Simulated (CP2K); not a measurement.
# MNDO run of C2H6BOS− (SMILES [BH2-]1OCCS1)

What is the energy difference between two shapes of C2H6BOS− at MNDO? 

The calculation is run with CP2K 2026.2.

1 further run of the same task is left out (it didn't finish).

## 1. The structure to begin with

C2H6BOS− has 11 atoms, charge -1, and is taken as a singlet. SMILES: `[BH2-]1OCCS1`. The coordinates come from a GFN2-xTB relaxation. This is one conformer, not always the lowest.

Bond lengths: B1–O2 1.471 Å, O2–C3 1.375 Å, C3–C4 1.534 Å, B1–S5 1.995 Å, C4–S5 1.815 Å, B1–H6 1.216 Å, B1–H7 1.196 Å, C3–H8 1.104 Å, C3–H9 1.110 Å, C4–H10 1.092 Å, C4–H11 1.094 Å. Some angles: B1–O2–C3 109.2°, O2–B1–S5 102.4°, O2–C3–C4 109.5°, C3–C4–S5 105.8°, B1–S5–C4 90.0°, O2–B1–H6 112.9°, O2–B1–H7 110.9°, S5–B1–H6 105.4°, S5–B1–H7 110.3°, O2–C3–H8 109.2°.

## 2. Energy and gradient at MNDO

Input file gas.inp:

```
&GLOBAL
 PROJECT gas
 RUN_TYPE ENERGY_FORCE
 PRINT_LEVEL MEDIUM
&END GLOBAL

&FORCE_EVAL
 METHOD QUICKSTEP
 &DFT
  CHARGE -1
  MULTIPLICITY 1
  &QS
   METHOD MNDO
   EPS_DEFAULT 1.0E-10
   &SE
    &COULOMB
     CUTOFF [angstrom] 50
     RC_RANGE [angstrom] 0
    &END COULOMB
    &EXCHANGE
     CUTOFF [angstrom] 50
     RC_RANGE [angstrom] 0
    &END EXCHANGE
   &END SE
  &END QS
  &POISSON
   PERIODIC NONE
   POISSON_SOLVER ANALYTIC
  &END POISSON
  &SCF
   SCF_GUESS ATOMIC
   EPS_SCF 1.0E-07
   MAX_SCF 80
   ADDED_MOS 4
   &DIAGONALIZATION
    ALGORITHM STANDARD
   &END DIAGONALIZATION
   &MIXING
    METHOD DIRECT_P_MIXING
    ALPHA 0.4
   &END MIXING
  &END SCF
  &PRINT
   &MOMENTS
    PERIODIC F
    REFERENCE COM
    MAX_MOMENT 1
   &END MOMENTS
   &MO ON
    ENERGIES T
    OCCUPATION_NUMBERS T
    NDIGITS 6
    &EACH
     QS_SCF 0
    &END EACH
    ADD_LAST NUMERIC
   &END MO
   &HIRSHFELD OFF
   &END HIRSHFELD
  &END PRINT
 &END DFT
 # structure
 &SUBSYS
  # box in angstrom
  &CELL
   ABC [angstrom] 19.9 19.8 18.8
   PERIODIC NONE
  &END CELL
  &COORD
   UNIT bohr
   B     -1.7722796     2.3251379    -0.0472809
   O     -2.1824636    -0.2522217     0.9074654
   C      0.1174465    -1.4107939     1.2545136
   C      1.6511860    -1.2730518    -1.2017902
   S      1.0347006     1.8353398    -2.5157546
   H     -0.9364916     3.7488954     1.5499723
   H     -3.6172004     3.0961840    -1.1004442
   H     -0.1918072    -3.3951009     1.8230566
   H      1.2246181    -0.4664222     2.7659165
   H      3.6754984    -1.5160706    -0.8792707
   H      0.9967738    -2.6918771    -2.5563837
  &END COORD
  &TOPOLOGY
   &CENTER_COORDINATES
   &END CENTER_COORDINATES
  &END TOPOLOGY
 &END SUBSYS
 # extra output
 &PRINT
  &FORCES ON
  &END FORCES
 &END PRINT
&END FORCE_EVAL
```

The run is started by

```bash
$ OMP_NUM_THREADS=1 cp2k.psmp gas.inp > gas.out
```

What it wrote:

```text
CP2K| version string:                                       CP2K version 2026.2
[...]
 GLOBAL| Method name                                                        CP2K
[...]
 GLOBAL| Run type                                                   ENERGY_FORCE
[...]
                             - Atoms:                                         11
[...]
                             - Spherical basis functions:                     26
[...]
 Number of electrons:                                                         30
[...]
     1 P_Mix/Diag. 0.40E+00    0.0     0.80483134       -27.9317539321 -2.79E+01
[...]
    21 DIIS/Diag.  0.12E-06    0.0     0.00000008       -35.4667208564 -7.11E-14
  *** SCF run converged in    21 steps ***
  Core-core repulsion energy [eV]:                           2186.87754975557982
  Core Hamiltonian energy [eV]:                             -1549.95824447064228
  Two-electron integral energy [eV]:                        -3204.03572128290307
  Electronic energy [eV]:                                   -3151.97610511209405
  Total energy [eV]:                                         -965.09855535651377
  Atomic reference energy [eV]:                               960.35944190529744
  Heat of formation [kcal/mol]:                              -109.28656108132539
[...]
 SE_DIPOLE| Moment [Debye]         -2.62648375       3.52574005      -0.31457720
 SE_DIPOLE| Derivative [a.u.]       0.00000000       0.00000000       0.00000000
 ENERGY| Total FORCE_EVAL ( QS ) energy [hartree]            -35.466720856388413
 FORCES| Atomic forces [hartree/bohr]
 FORCES|   Atom     x               y               z               |f|
 FORCES|      1  1.97593349E-02 -7.75767266E-03 -2.07458161E-02   2.96816726E-02
 FORCES|      2 -1.01937949E-02  2.87276859E-02 -1.22857203E-03   3.05074217E-02
 FORCES|      3  1.37434592E-03 -4.32090685E-03 -3.07501499E-03   5.47857462E-03
 FORCES|      4 -6.45409273E-03  5.11293276E-02 -2.54653347E-02   5.74834474E-02
 FORCES|      5 -2.36644306E-02 -3.66640363E-02  4.47780985E-02   6.25246746E-02
 FORCES|      6 -7.66754409E-03 -5.67458153E-03 -1.03171130E-02   1.40511540E-02
 FORCES|      7  8.29581602E-03 -6.09602625E-04  4.07680446E-03   9.26350438E-03
 FORCES|      8 -9.87584663E-04 -1.27806981E-02  5.65153521E-03   1.40093332E-02
 FORCES|      9  8.48127533E-03 -1.44926532E-03  1.39520373E-02   1.63918195E-02
 FORCES|     10  9.92957719E-03 -1.88622989E-03  4.38818972E-04   1.01166659E-02
 FORCES|     11  1.12709756E-03 -8.71402030E-03 -8.06544361E-03   1.19271069E-02
 FORCES| Sum    -3.26128013E-16 -9.64506253E-16 -1.17961196E-15
 FORCES| Total atomic force                                       1.55824137E-15
[...]
```

Wall time 0.84 s (1 thread of Intel Xeon 6975P-C (Granite Rapids), shared host); peak memory 0.19 GiB.

## 3. The distorted shape, same level

Input file calc.inp:

```
&GLOBAL
  PROJECT_NAME calc
  RUN_TYPE ENERGY_FORCE
  PRINT_LEVEL MEDIUM
&END GLOBAL

&FORCE_EVAL
  METHOD QS
  &DFT
    CHARGE -1
    &QS
      METHOD MNDO
      EPS_DEFAULT 1.0E-10
      &SE
        &COULOMB
          CUTOFF [angstrom] 50
          RC_RANGE [angstrom] 0
        &END COULOMB
        &EXCHANGE
          CUTOFF [angstrom] 50
          RC_RANGE [angstrom] 0
        &END EXCHANGE
      &END SE
    &END QS
    &POISSON
      PERIODIC NONE
      POISSON_SOLVER ANALYTIC
    &END POISSON
    # self-consistent field
    &SCF
      SCF_GUESS ATOMIC
      EPS_SCF 1.0E-07
      MAX_SCF 80
      ADDED_MOS 4
      &DIAGONALIZATION
        ALGORITHM STANDARD
      &END DIAGONALIZATION
      &MIXING
        METHOD DIRECT_P_MIXING
        ALPHA 0.4
      &END MIXING
    &END SCF
    &PRINT
      &MOMENTS
        PERIODIC F
        REFERENCE COM
        MAX_MOMENT 1
      &END MOMENTS
      &MO ON
        ENERGIES T
        OCCUPATION_NUMBERS T
        NDIGITS 6
        &EACH
          QS_SCF 0
        &END EACH
        ADD_LAST NUMERIC
      &END MO
      &HIRSHFELD OFF
      &END HIRSHFELD
    &END PRINT
  &END DFT
  # atoms, cell and kinds
  &SUBSYS
    &CELL
      ABC 19.9 19.8 18.8
      PERIODIC NONE
    &END CELL
    &COORD
      UNIT bohr
      B     -1.7722796     2.3251379    -0.0472809
      O     -2.1824636    -0.2522217     0.9074654
      C     -0.1893392    -1.4383461     1.7458348
      C      1.6511860    -1.2730518    -1.2017902
      S      1.0347006     1.8353398    -2.5157546
      H     -0.9364916     3.7488954     1.5499723
      H     -3.6172004     3.0961840    -1.1004442
      H     -0.1918072    -3.3951009     1.8230566
      H      1.2246181    -0.4664222     2.7659165
      H      3.6754984    -1.5160706    -0.8792707
      H      0.9967738    -2.6918771    -2.5563837
    &END COORD
    &TOPOLOGY
      &CENTER_COORDINATES
      &END CENTER_COORDINATES
    &END TOPOLOGY
  &END SUBSYS
  # extra output
  &PRINT
    &FORCES ON
    &END FORCES
  &END PRINT
&END FORCE_EVAL
```

The run is started by

```bash
$ OMP_NUM_THREADS=1 cp2k.psmp -i calc.inp > calc.out 2>&1
```

What it wrote:

```text
CP2K| version string:                                       CP2K version 2026.2
[...]
 GLOBAL| Method name                                                        CP2K
[...]
 GLOBAL| Run type                                                   ENERGY_FORCE
[...]
                             - Atoms:                                         11
[...]
                             - Spherical basis functions:                     26
[...]
 Number of electrons:                                                         30
[...]
     1 P_Mix/Diag. 0.40E+00    0.0     0.80947498       -27.9037049893 -2.79E+01
[...]
    18 DIIS/Diag.  0.47E-07    0.0     0.00000006       -35.4038984909 -4.05E-13
  *** SCF run converged in    18 steps ***
  Core-core repulsion energy [eV]:                           2168.77999213350267
  Core Hamiltonian energy [eV]:                             -1550.34653893181917
  Two-electron integral energy [eV]:                        -3163.64505011075471
  Electronic energy [eV]:                                   -3132.16906398719675
  Total energy [eV]:                                         -963.38907185369385
  Atomic reference energy [eV]:                               960.35944190529744
  Heat of formation [kcal/mol]:                               -69.86493187333512
[...]
 SE_DIPOLE| Moment [Debye]         -1.86604463       3.52877422      -1.37538356
 SE_DIPOLE| Derivative [a.u.]       0.00000000       0.00000000       0.00000000
 ENERGY| Total FORCE_EVAL ( QS ) energy [hartree]            -35.403898490872770
 FORCES| Atomic forces [hartree/bohr]
 FORCES|   Atom     x               y               z               |f|
 FORCES|      1  2.91609022E-02 -5.83652685E-03 -2.23340167E-02   3.71918212E-02
 FORCES|      2 -8.26985723E-02  4.99060259E-02  4.44290274E-03   9.66923196E-02
 FORCES|      3  9.95561827E-02  1.44284461E-02 -1.26709072E-01   1.61786287E-01
 FORCES|      4 -2.26875135E-02  5.13133761E-02  9.99727351E-03   5.69888701E-02
 FORCES|      5 -2.68250377E-02 -4.95994206E-02  5.73930151E-02   8.04589545E-02
 FORCES|      6 -8.40869878E-03 -6.06885196E-03 -9.54649099E-03   1.40951293E-02
 FORCES|      7  7.45373550E-03 -2.54991403E-03  5.37779654E-03   9.53839243E-03
 FORCES|      8 -1.66502308E-02 -5.85620574E-02  2.54593418E-02   6.59918392E-02
 FORCES|      9  1.93463732E-02  1.53599412E-02  4.91235343E-02   5.49848304E-02
 FORCES|     10  3.81447542E-03 -1.77157391E-03  5.47539852E-03   6.90425128E-03
 FORCES|     11 -2.06161585E-03 -6.61944456E-03  1.32031723E-03   7.05765852E-03
 FORCES| Sum    -7.14706072E-16  4.23272528E-16 -2.63677968E-16
 FORCES| Total atomic force                                       8.71487506E-16
[...]
```

Run time: 0.82 s. Hardware: 1 thread of Intel Xeon 6975P-C (Granite Rapids), shared host; peak memory 0.19 GiB.

## 4. Results

Level: MNDO.

```
                                                  quantity            value
                                 first shape: total energy     -35.46672 Eh
                                  first shape: HOMO energy         -3.82 eV
                                  first shape: LUMO energy          7.12 eV
                                first shape: HOMO–LUMO gap         10.94 eV
    first shape: heat of formation at this unrelaxed shape  -109.3 kcal/mol
                     first shape: largest force on an atom       3.215 eV/Å
                             distorted shape: total energy     -35.40390 Eh
                              distorted shape: HOMO energy         -3.59 eV
                              distorted shape: LUMO energy          6.82 eV
                            distorted shape: HOMO–LUMO gap         10.40 eV
distorted shape: heat of formation at this unrelaxed shape   -69.9 kcal/mol
                 distorted shape: largest force on an atom       8.319 eV/Å
                    energy change with the atoms displaced         1.709 eV
```

In words: With the atoms displaced the energy rises by 1.71 eV (39 kcal/mol). The first shape isn't relaxed at this level, so the change isn't measured from a minimum. The largest force (first shape) is 3.22 eV/Å: the shape isn't a stationary point for this species at this level.
